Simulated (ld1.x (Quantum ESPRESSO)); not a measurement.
# Francium: generating and testing an ultrasoft potential

Task: generate the file, and judge it by its errors in other configurations, its logarithmic derivatives, its ghosts and its cutoff.

Method: ld1.x (Quantum ESPRESSO) 7.5, PBE, scalar-relativistic.

## (1) The atom and the settings

Typed settings, in words:

```json
{
  "element": "francium (Fr, Z = 87)",
  "type": "ultrasoft",
  "frozen core": "[Xe] 4f14 5d10",
  "valence charge": "9",
  "reference configuration": "6s2 6p6 7s1 7p0",
  "partial waves": "6s (bound): rcut 2.75, rcutus 2.90 bohr; 7s (bound): rcut 2.75, rcutus 2.90 bohr; 6p (bound): rcut 2.95, rcutus 3.35 bohr; 7p (bound, empty): rcut 2.95, rcutus 3.35 bohr; 6d channel at 0.4 Ry: rcut 2.75, rcutus 2.90 bohr; 6d channel at 2.7 Ry: rcut 2.75, rcutus 2.90 bohr",
  "local potential": "all-electron potential smoothed inside 3.15 bohr (lloc = -1)",
  "core correction": "Bessel-smoothed model core, default radius (core density twice the valence density)",
  "augmentation charge": "PSQ, inside the norm-conserving radii"
}
```

The nodes and maxima of the atom's own shells, from an earlier all-electron run, set the scale for the radii.

All-electron outer shells of the reference configuration (PBE, scalar-relativistic, ld1.x):

| shell | level (eV) | outermost node (bohr) | outermost maximum (bohr) |
| --- | --- | --- | --- |
| 5d | -57.62 | 0.47 | 0.90 |
| 6s | -28.45 | 0.88 | 1.58 |
| 6p | -12.21 | 1.01 | 1.93 |
| 7s | -2.17 | 2.12 | 4.58 |
| 7p | -0.61 | 2.81 | 7.00 |
| 6d | -0.22 | 1.29 | 4.81 |

## (2) Generating the potential

Contents of Fr.in:

```
 &input
   title='Fr', zed=87., rel=1, dft='PBE', iswitch=3,
   config='[Rn] 6d-2 7s1 7p0',
   nld=3, rlderiv=3.65, eminld=-4.0, emaxld=5.0, deld=0.02
 /
 &inputp
   pseudotype=3, tm=.true., lloc=-1, rcloc=3.15,
   nlcc=.true., new_core_ps=.true.,
   which_augfun='PSQ', rmatch_augfun_nc=.true.,
   file_pseudopw='Fr.UPF', file_wfcaegen='ae.wfc', file_wfcncgen='nc.wfc', file_beta='beta', file_chi='chi', file_wfcusgen='us.wfc'
 /
6
6S  1  0   2.00   0.00  2.75  2.90  0.0
7S  2  0   1.00   0.00  2.75  2.90  0.0
6P  2  1   6.00   0.00  2.95  3.35  0.0
7P  3  1   0.00   0.00  2.95  3.35  0.0
6D  3  2  -2.00   0.40  2.75  2.90  0.0
6D  3  2  -2.00   2.70  2.75  2.90  0.0
 &test
   configts(1)='6s2 6p6 7s1 7p0'
 /
```

Started as:

```console
$ ld1.x < Fr.in > Fr.out
```

Output in Fr.out (without the banner and most projector matrices):

```text
     Program LD1 v.7.5
     --------------------------- All-electron run ----------------------------

     Fr
     scalar relativistic calculation

     atomic number is 87.00
     dft =PBE   lsd =0 sic =0 latt =0  beta=0.20 tr2=1.0E-14
     Exchange-correlation= PBE
                           (   1   4   3   4   0   0   0)
     mesh =1287 r(mesh) = 100.39294 a.u. xmin = -7.00 dx = 0.01250
     1 Ry =  13.60569312 eV, c = 137.03599908

     n l     nl                  e(Ry)          e(Ha)          e(eV)
     1 0     1S 1( 2.00)     -7454.2557     -3727.1278   -101420.3152
     2 0     2S 1( 2.00)     -1363.6448      -681.8224    -18553.3321
     2 1     2P 1( 6.00)     -1152.1225      -576.0612    -15675.4247
     3 0     3S 1( 2.00)      -336.3703      -168.1851     -4576.5508
     3 1     3P 1( 6.00)      -276.7859      -138.3930     -3765.8646
     4 0     4S 1( 2.00)       -81.3830       -40.6915     -1107.2723
     4 1     4P 1( 6.00)       -61.8903       -30.9452      -842.0611
     3 2     3D 1(10.00)      -220.7715      -110.3858     -3003.7498
     5 0     5S 1( 2.00)       -16.3009        -8.1504      -221.7846
     5 1     5P 1( 6.00)       -10.5502        -5.2751      -143.5433
     4 2     4D 1(10.00)       -40.8189       -20.4095      -555.3701
     6 0     6S 1( 2.00)        -2.0914        -1.0457       -28.4553
     5 2     5D 1(10.00)        -4.2350        -2.1175       -57.6198
     4 3     4F 1(14.00)       -17.9464        -8.9732      -244.1736
     6 1     6P 1( 6.00)        -0.8972        -0.4486       -12.2075
     7 0     7S 1( 1.00)        -0.1594        -0.0797        -2.1693
     7 1     7P 1( 0.00)        -0.0445        -0.0223        -0.6055

     final scf error:  1.7E-15 reached in  26 iterations

     Etot =  -48517.208602 Ry,  -24258.604301 Ha, -660110.251428 eV

     Ekin =   55907.774861 Ry,   27953.887430 Ha,  760664.027947 eV
     Encl = -121919.753412 Ry,  -60959.876706 Ha,-1658802.750553 eV
     Eh   =   18350.519882 Ry,    9175.259941 Ha,  249671.542162 eV
     Exc  =    -855.749933 Ry,    -427.874967 Ha,  -11643.070984 eV

     normalization and overlap integrals

     s(1S/1S) =  1.000000  <r> =   0.0148  <r2> =    0.0003  r(max) =   0.0090
     s(2S/2S) =  1.000000  <r> =   0.0622  <r2> =    0.0046  r(max) =   0.0528
     s(2P/2P) =  1.000000  <r> =   0.0572  <r2> =    0.0040  r(max) =   0.0443
     s(3S/3S) =  1.000000  <r> =   0.1604  <r2> =    0.0295  r(max) =   0.1491
     s(3P/3P) =  1.000000  <r> =   0.1635  <r2> =    0.0310  r(max) =   0.1491
     s(4S/4S) =  1.000000  <r> =   0.3501  <r2> =    0.1382  r(max) =   0.3317
     s(4P/4P) =  1.000000  <r> =   0.3751  <r2> =    0.1597  r(max) =   0.3531
     s(3D/3D) =  1.000000  <r> =   0.1484  <r2> =    0.0258  r(max) =   0.1220
     s(5S/5S) =  1.000000  <r> =   0.7497  <r2> =    0.6284  r(max) =   0.7023
     s(5P/5P) =  1.000000  <r> =   0.8475  <r2> =    0.8070  r(max) =   0.7859
     s(4D/4D) =  1.000000  <r> =   0.3914  <r2> =    0.1764  r(max) =   0.3576
     s(6S/6S) =  1.000000  <r> =   1.7622  <r2> =    3.4830  r(max) =   1.5826
     s(5D/5D) =  1.000000  <r> =   1.0341  <r2> =    1.2213  r(max) =   0.9018
     s(4F/4F) =  1.000000  <r> =   0.3972  <r2> =    0.1863  r(max) =   0.3156
     s(6P/6P) =  1.000000  <r> =   2.2592  <r2> =    5.7989  r(max) =   1.9330
     s(7S/7S) =  1.000000  <r> =   5.5138  <r2> =   34.7146  r(max) =   4.5795
     s(7P/7P) =  1.000000  <r> =   8.5605  <r2> =   84.0923  r(max) =   7.0048

     ------------------------ End of All-electron run ------------------------

     --------------------- Generating US pseudopotential ---------------------

      Generating local potential from pseudized AE potential:
      Matching radius rcloc =   3.1500

      Local pseudo, rcloc= 3.187 Estimated cut-off energy=     2.48 Ry

      Computing core charge for nlcc:

       r > 1.40 : true rho core
      Core charge pseudized with two Bessel functions
      Integrated core pseudo-charge :  22.74
      Wfc-us  6S rcutus= 2.884  Estimated cut-off energy=     6.69 Ry
      Wfc-us  7S rcutus= 2.884  Estimated cut-off energy=    13.46 Ry
      Wfc-us  6P rcutus= 3.350  Estimated cut-off energy=     7.52 Ry
      Wfc-us  7P rcutus= 3.350  Estimated cut-off energy=    13.52 Ry
      Wfc-us  6D rcutus= 2.884  Estimated cut-off energy=    13.63 Ry
      Wfc-us  6D rcutus= 2.884  Estimated cut-off energy=    22.32 Ry

     Q pseudized with Bessel functions
     Expected ecutrho=      57.1867 due to l1=  2   l2=  2

     ------------------- End of pseudopotential generation -------------------

     [... the all-electron block is printed once more ...]


     Computing logarithmic derivative in   3.63410
     Computing logarithmic derivative in   3.63410
     Computing the partial wave expansion
     R is outside the sphere for l=    0 j= 0.00
     R is outside the sphere for l=    0 j= 0.00
     R is outside the sphere for l=    1 j= 0.00
     R is outside the sphere for l=    1 j= 0.00
     R is outside the sphere for l=    2 j= 0.00
     R is outside the sphere for l=    2 j= 0.00

     ---------------------- Testing the pseudopotential ----------------------

     Fr
     scalar relativistic calculation

     atomic number is 87.00   valence charge is  9.00
     dft =PBE   lsd =0 sic =0 latt =0  beta=0.20 tr2=1.0E-14
     mesh =1287 r(mesh) = 100.39294 xmin = -7.00 dx = 0.01250

     n l     nl             e AE (Ry)        e PS (Ry)    De AE-PS (Ry)
     1 0     6S   1( 2.00)       -2.09143       -2.09141       -0.00002
     2 1     6P   1( 6.00)       -0.89723       -0.89722       -0.00001
     2 0     7S   1( 1.00)       -0.15944       -0.15944       -0.00000
     3 1     7P   1( 0.00)       -0.04450       -0.04450        0.00000

     eps = 7.9E-15  iter =  5

     Etot =  -48517.208602 Ry,  -24258.604301 Ha, -660110.251428 eV
     Etotps =   -90.467842 Ry,     -45.233921 Ha,   -1230.877695 eV

     Ekin =      10.199209 Ry,       5.099605 Ha,     138.767313 eV
     Encl =     -70.962498 Ry,     -35.481249 Ha,    -965.493975 eV
     Ehrt =      30.927547 Ry,      15.463774 Ha,     420.790718 eV
     Ecxc =     -59.588136 Ry,     -29.794068 Ha,    -810.737889 eV
     (Ecc =     -50.979259 Ry,     -25.489630 Ha,    -693.608159 eV)
     Epseu=      -1.043965 Ry,      -0.521982 Ha,     -14.203862 eV

     ---------------------- End of pseudopotential test ----------------------
```

It took 1.9 s on 1 thread of Neoverse-V1, shared host. (Generation and the later configuration tests together.)

Partial waves on a coarse radial grid (AE all-electron, PS pseudo):

```csv
r (bohr),7p AE,7p PS,6s AE,6s PS
0.168,0.0122,-0.0076,-0.0528,0.2133
0.335,-0.0453,-0.0294,0.2196,0.4152
0.503,0.0411,-0.0624,-0.3673,0.5983
0.670,0.0806,-0.1020,-0.4461,0.7526
0.838,0.0526,-0.1434,-0.1075,0.8738
1.005,-0.0046,-0.1807,0.3067,0.9568
1.172,-0.0616,-0.2098,0.6275,1.0014
1.340,-0.1053,-0.2274,0.8176,1.0088
1.508,-0.1318,-0.2317,0.8943,0.9827
1.675,-0.1423,-0.2230,0.8907,0.9290
1.842,-0.1397,-0.2028,0.8377,0.8544
2.010,-0.1269,-0.1737,0.7571,0.7657
2.178,-0.1068,-0.1389,0.6654,0.6707
2.345,-0.0817,-0.1017,0.5734,0.5766
2.512,-0.0536,-0.0643,0.4864,0.4879
2.680,-0.0235,-0.0282,0.4073,0.4076
2.848,0.0071,0.0057,0.3377,0.3377
3.015,0.0375,0.0373,0.2782,0.2782
3.182,0.0672,0.0672,0.2278,0.2278
3.350,0.0960,0.0960,0.1854,0.1854
3.518,0.1236,0.1236,0.1502,0.1502
3.685,0.1495,0.1495,0.1215,0.1215
3.852,0.1740,0.1740,0.0980,0.0980
4.020,0.1970,0.1970,0.0788,0.0788
4.188,0.2185,0.2185,0.0631,0.0631
4.355,0.2383,0.2383,0.0506,0.0506
```

## (3) Testing the new file in other configurations

Contents of Fr.test.in:

```
 &input
   title='Fr', zed=87., rel=1, dft='PBE', iswitch=2,
   config='[Rn] 6d-2 7s1 7p0'
 /
 &test
   file_pseudo='Fr.UPF', nconf=6,
   configts(1)='6s2 6p6 7s1 7p0',
   configts(2)='6s2 6p6 7s0 7p0',
   configts(3)='6s2 6p6 7s0.5 7p0',
   configts(4)='6s2 6p6 7s0 7p1',
   configts(5)='6s2 6p5 7s1 7p0',
   configts(6)='6s1 6p6 7s1 7p0'
 /
```

Started as:

```console
$ ld1.x < Fr.test.in > Fr.test.out
```

Fr.test.out, the pseudopotential blocks, each with the warnings that came before it:

```text
     ---------------------- Testing the pseudopotential ----------------------

     Fr
     scalar relativistic calculation

     atomic number is 87.00   valence charge is  9.00
     dft =PBE   lsd =0 sic =0 latt =0  beta=0.20 tr2=1.0E-14
     mesh =1287 r(mesh) = 100.39294 xmin = -7.00 dx = 0.01250

     n l     nl             e AE (Ry)        e PS (Ry)    De AE-PS (Ry)
     1 0     6S   1( 2.00)       -2.09143       -2.09141       -0.00002
     2 1     6P   1( 6.00)       -0.89723       -0.89722       -0.00001
     2 0     7S   1( 1.00)       -0.15944       -0.15944       -0.00000
     3 1     7P   1( 0.00)       -0.04450       -0.04450        0.00000

     eps = 7.9E-15  iter =  5

     Etot =  -48517.208602 Ry,  -24258.604301 Ha, -660110.251427 eV
     Etotps =   -90.467842 Ry,     -45.233921 Ha,   -1230.877695 eV

     Ekin =      10.199209 Ry,       5.099605 Ha,     138.767313 eV
     Encl =     -70.962498 Ry,     -35.481249 Ha,    -965.493975 eV
     Ehrt =      30.927547 Ry,      15.463774 Ha,     420.790718 eV
     Ecxc =     -59.588136 Ry,     -29.794068 Ha,    -810.737889 eV
     (Ecc =     -50.979259 Ry,     -25.489630 Ha,    -693.608159 eV)
     Epseu=      -1.043965 Ry,      -0.521982 Ha,     -14.203862 eV

     ---------------------- End of pseudopotential test ----------------------

     ---------------------- Testing the pseudopotential ----------------------

     Fr
     [...]
     n l     nl             e AE (Ry)        e PS (Ry)    De AE-PS (Ry)
     1 0     6S   1( 2.00)       -2.47981       -2.48708        0.00727  !
     2 1     6P   1( 6.00)       -1.27992       -1.28158        0.00166
     2 0     7S   1( 0.00)       -0.43689       -0.43950        0.00261
     3 1     7P   1( 0.00)       -0.24530       -0.24446       -0.00084

     eps = 5.8E-15  iter =  9

     Etot =  -48516.911994 Ry,  -24258.455997 Ha, -660106.215868 eV
     Etotps =   -90.170493 Ry,     -45.085246 Ha,   -1226.832055 eV
     dEtot_ae =       0.296608 Ry
     dEtot_ps =       0.297349 Ry,   Delta E=      -0.000741 Ry

     [...]
     ---------------------- End of pseudopotential test ----------------------

     ---------------------- Testing the pseudopotential ----------------------

     Fr
     [...]
     n l     nl             e AE (Ry)        e PS (Ry)    De AE-PS (Ry)
     1 0     6S   1( 2.00)       -2.27376       -2.27578        0.00202
     2 1     6P   1( 6.00)       -1.07753       -1.07776        0.00024
     2 0     7S   1( 0.50)       -0.29443       -0.29491        0.00048
     3 1     7P   1( 0.00)       -0.14746       -0.14719       -0.00027

     eps = 5.9E-16  iter =  9

     Etot =  -48517.095869 Ry,  -24258.547934 Ha, -660108.717608 eV
     Etotps =   -90.355022 Ry,     -45.177511 Ha,   -1229.342698 eV
     dEtot_ae =       0.112734 Ry
     dEtot_ps =       0.112820 Ry,   Delta E=      -0.000087 Ry

     [...]
     ---------------------- End of pseudopotential test ----------------------

     ---------------------- Testing the pseudopotential ----------------------

     Fr
     [...]
     n l     nl             e AE (Ry)        e PS (Ry)    De AE-PS (Ry)
     1 0     6S   1( 2.00)       -2.20047       -2.21009        0.00962  !
     2 1     6P   1( 6.00)       -1.00254       -1.00533        0.00279
     2 0     7S   1( 0.00)       -0.21564       -0.21811        0.00247
     3 1     7P   1( 1.00)       -0.09354       -0.09348       -0.00006

     eps = 3.6E-15  iter = 12

     Etot =  -48517.090508 Ry,  -24258.545254 Ha, -660108.644679 eV
     Etotps =   -90.348746 Ry,     -45.174373 Ha,   -1229.257314 eV
     dEtot_ae =       0.118094 Ry
     dEtot_ps =       0.119096 Ry,   Delta E=      -0.001002 Ry

     [...]
     ---------------------- End of pseudopotential test ----------------------

     ---------------------- Testing the pseudopotential ----------------------

     Fr
     [...]
     n l     nl             e AE (Ry)        e PS (Ry)    De AE-PS (Ry)
     1 0     6S   1( 2.00)       -2.75405       -2.75170       -0.00235
     2 1     6P   1( 5.00)       -1.51155       -1.51082       -0.00074
     2 0     7S   1( 1.00)       -0.54849       -0.54906        0.00057
     3 1     7P   1( 0.00)       -0.33523       -0.33393       -0.00130

     eps = 4.3E-15  iter = 16

     Etot =  -48516.012322 Ry,  -24258.006161 Ha, -660093.975201 eV
     Etotps =   -89.271425 Ry,     -44.635712 Ha,   -1214.599613 eV
     dEtot_ae =       1.196281 Ry
     dEtot_ps =       1.196417 Ry,   Delta E=      -0.000136 Ry

     [...]
     ---------------------- End of pseudopotential test ----------------------

     Warning: n=1, l=0 expected 0 nodes, found 1
     ---------------------- Testing the pseudopotential ----------------------

     Fr
     [...]
     n l     nl             e AE (Ry)        e PS (Ry)    De AE-PS (Ry)
     1 0     6S   1( 1.00)       -2.82271       -2.83311        0.01039  !
     2 1     6P   1( 6.00)       -1.56130       -1.55907       -0.00223
     2 0     7S   1( 1.00)       -0.55588       -0.56617        0.01029  !
     3 1     7P   1( 0.00)       -0.33784       -0.32944       -0.00840  !

     eps = 2.6E-15  iter = 17

     Etot =  -48514.760527 Ry,  -24257.380264 Ha, -660076.943670 eV
     Etotps =   -88.014032 Ry,     -44.007016 Ha,   -1197.491909 eV
     dEtot_ae =       2.448075 Ry
     dEtot_ps =       2.453810 Ry,   Delta E=      -0.005735 Ry

     [...]
     ---------------------- End of pseudopotential test ----------------------
```

The tests as a table, with energies relative to 6s2 6p6 7s1 7p0. A star marks tests that logged a warning.

| valence configuration | charge | ΔE all-electron (eV) | error AE − PS (meV) |
| --- | --- | --- | --- |
| 6s2 6p6 7s0 7p0 | +1 | 4.036 | -10 |
| 6s2 6p6 7s0.5 7p0 | +0.5 | 1.534 | -1.2 |
| 6s2 6p6 7s0 7p1 | 0 | 1.607 | -14 |
| 6s2 6p5 7s1 7p0 | +1 | 16.276 | -1.9 |
| 6s1 6p6 7s1 7p0 * | +1 | 33.308 | -78 |

## (4) Logarithmic derivatives

Taken from the files of the generation run. The phase is arctan(r·u′/u) with u = r·R, unwrapped, with energies in Ry. A pole is an energy at which the radial function vanishes at the test radius. The pseudo phase is shifted by a multiple of π to meet the all-electron one at the reference energy. Levels narrower than the energy grid can be missing from the poles. Left out: p, where the overlap operator is not positive , so their phases aren't trusted. The last column is the largest difference on the grid between −1 and +1 Ry.

| channel | radius (bohr) | reference (Ry) | poles AE | poles PS | window around the reference with phases within 0.05 rad (Ry) | largest difference near zero (rad) |
| --- | --- | --- | --- | --- | --- | --- |
| s | 3.63 | -0.16 | -2.04, 1.89 | -2.04, 1.93 | below 3.5 | 0.002 |
| d | 3.63 | 0.40 | 0.96 | 0.96 | the whole range | 0.001 |

Phases (rad) along the scan:

```csv
E (Ry),s AE,s PS,d AE,d PS
-4.00,1.419,1.419,1.432,1.431
-3.52,1.405,1.405,1.422,1.421
-3.04,1.385,1.385,1.410,1.409
-2.56,1.346,1.346,1.394,1.394
-2.08,-1.442,-1.442,1.373,1.373
-1.60,-1.776,-1.775,1.342,1.342
-1.12,-1.848,-1.848,1.291,1.290
-0.64,-1.967,-1.967,1.180,1.179
-0.16,-2.317,-2.317,0.730,0.729
0.32,-3.739,-3.737,-1.125,-1.125
0.80,-4.435,-4.433,-1.519,-1.519
1.28,-4.612,-4.609,-1.650,-1.650
1.76,-4.695,-4.691,-1.762,-1.763
2.24,-4.753,-4.746,-1.968,-1.968
2.72,-4.807,-4.795,-2.950,-2.949
3.20,-4.875,-4.849,-4.284,-4.285
3.68,-4.999,-4.931,-4.529,-4.532
4.16,-5.419,-5.104,-4.621,-4.625
4.64,-7.080,-5.782,-4.674,-4.679
```

## (5) Cutoff and ghost test in a Bessel basis

A separate test, outside the generator: the pseudo-atom's Hamiltonian at the reference potential is diagonalised in spherical Bessel functions j_l(qr) that vanish at 20 bohr, with q² up to the cutoff.

No cutoffs are read. The overlap operator is not positive in p (lowest eigenvalue -0.226), so the test is not defined there. The ghost test is not conclusive.

## (6) Outcome

| quantity | value |
| --- | --- |
| cutoffs | not determined |
| bound ghosts | not determined |
| largest test error (AE − PS) | -78 meV, for 6s1 6p6 7s1 7p0 (this test logged a warning) |
| largest phase difference near zero energy, channels read | 0.002 rad |
| lowest eigenvalue of the overlap (Bessel basis) | -0.226 (p) |
| density cutoff estimated by the generator | 57 Ry |

What this shows: The overlap operator is not positive definite in p, so a plane-wave run would break down once the basis is large enough. The worst unpolarised test, 6s1 6p6 7s1 7p0, is off by 78 meV on 33.3 eV; by total energies transferability rates as fair. No cutoffs are read. Ghosts could not be judged. Near zero energy the phases of the channels with partial waves that could be evaluated agree within 0.002 rad. These are tests on the free atom; a crystal test is still owed.
